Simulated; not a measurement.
# Hf5Te: a trial structure relaxed

Aim: relax a trial structure of Hf5Te and see where it ends.

Method: DFT PBE, scalar-relativistic, plane waves, PAW.

1 further run of the same task is left out (it didn't finish).

### 1 The system as given

The structure is cubic, space group F-43m (No. 216). Conventional cell: a = 8.029 Å, b = 8.029 Å, c = 8.029 Å, α = 90.00°, β = 90.00°, γ = 90.00°. Hf (site symmetry -43m) is surrounded by 12 Hf at 3.33 Å and 4 Te at 3.48 Å. Hf (site symmetry 3m) has 9 Hf at 2.84 to 3.33 Å and 3 Te at 3.33 Å as nearest neighbours. Te (site symmetry -43m) has 16 Hf at 3.33 to 3.48 Å as nearest neighbours.

Structure file:

```xyz
6
Lattice="0.0000 4.0143 4.0143 4.0143 0.0000 4.0143 4.0143 4.0143 0.0000" Properties=species:S:1:pos:R:3 pbc="T T T"
Hf    6.0215    6.0215    6.0215
Hf    5.0179    5.0179    3.0108
Hf    5.0179    3.0108    5.0179
Hf    3.0108    5.0179    5.0179
Hf    3.0108    3.0108    3.0108
Te    0.0000    0.0000    0.0000
```

The cell is invented: species swapped into a database cell of HoCu5 (F-43m, No. 216), with Te on the Ho sites and Hf on the Cu sites. The dimensions are guesses.

### 2 The guess as it stands, on a coarse mesh

File input.yaml:

```yaml
crystal:
  lattice:
    - [0.0, 4.01434516, 4.01434516]
    - [4.01434516, 0.0, 4.01434516]
    - [4.01434516, 4.01434516, 0.0]
  atoms:
    - { symbol: Hf, position: [0.75, 0.75, 0.75] }
    - { symbol: Hf, position: [0.375, 0.375, 0.875] }
    - { symbol: Hf, position: [0.375, 0.875, 0.375] }
    - { symbol: Hf, position: [0.875, 0.375, 0.375] }
    - { symbol: Hf, position: [0.375, 0.375, 0.375] }
    - { symbol: Te, position: [0.0, 0.0, 0.0] }
basis:
  ecutwfc: 420
kpoints:
  mp_grid: { grid: [4, 4, 4] }
hamiltonian:
  xc: pbe
scf:
  occupations: { method: gaussian, width: 0.1 }
  lower_state_search: "off"
output:
  forces: true
  stress: true
  eigenvalues: true
```

The run is started by

```bash
> dft run input.yaml --threads 1 --pin off --max-ram 2560MiB --backend cpu --events-out ev --progress --plain --runs-dir out
```

Output, shortened:

```text
Warning: RAYON_NUM_THREADS=1 ignored (pool sized by the plan → 1); use --threads N
[...]
Pseudopotentials: kind: paw
Pseudopotential: Hf, paw, valence charge 26, recommended cutoff 420 eV (normal), Hf.paw
Pseudopotential: Te, paw, valence charge 16, recommended cutoff 420 eV (normal), Te.paw
Functional definition: PBE
[...]
Crystal: 6 atoms, lattice volume = 129.382 Å³
Basis set: ecut = 420 eV, 2565 PW (Γ), exchange–correlation on 80×80×80 points (8 copies of the dense FFT grid, shifted against one another)
Bands: 88, of which v1, the nominal top of the filled ones, is band 73 counted from 1 (72 counted from 0)
Symmetry: 24 space group operations
Space group: F-43m (ITA 216), of the structure as read, at distance tolerance 5.1e-5 Å
[...]
SCF converged after 9 iterations
Free energy (F): -85584.410162 eV
[...]
E sigma→0 (E₀):  -85584.381371 eV
Entropy (-TS):   -0.057583 eV (-9.597 meV/atom)
Fermi energy:    19.895500 eV
[...]
--- Forces (eV/Å), atoms counted from 1 ---
  atom   1  Hf    -0.00000000    -0.00000000    -0.00000000
  atom   2  Hf    -0.71087955    -0.71087955     0.71087955
  atom   3  Hf    -0.71087955     0.71087955    -0.71087955
  atom   4  Hf     0.71087955    -0.71087955    -0.71087955
  atom   5  Hf     0.71087955     0.71087955     0.71087955
  atom   6  Te     0.00000000    -0.00000000     0.00000000
[...]
--- Stress (GPa, compression-positive) ---
        8.484358       0.000000       0.000000
        0.000000       8.484358      -0.000000
        0.000000      -0.000000       8.484358
  P = ⅓ Tr σ = 8.4844 GPa (84.844 kbar)
--- Band table (eV; the first three rows and the last of 8) ---
[...]
```

Run time: 8.8 s. Hardware: 1 thread of Intel Xeon at 2.70GHz, shared host; peak memory 0.43 GiB.

From the probe: pressure 8.5 GPa, largest force 1.23 eV/Å, gap on this mesh none (metal). A cheap, loose relaxation comes first.

(Continued in part 2 of 4.)
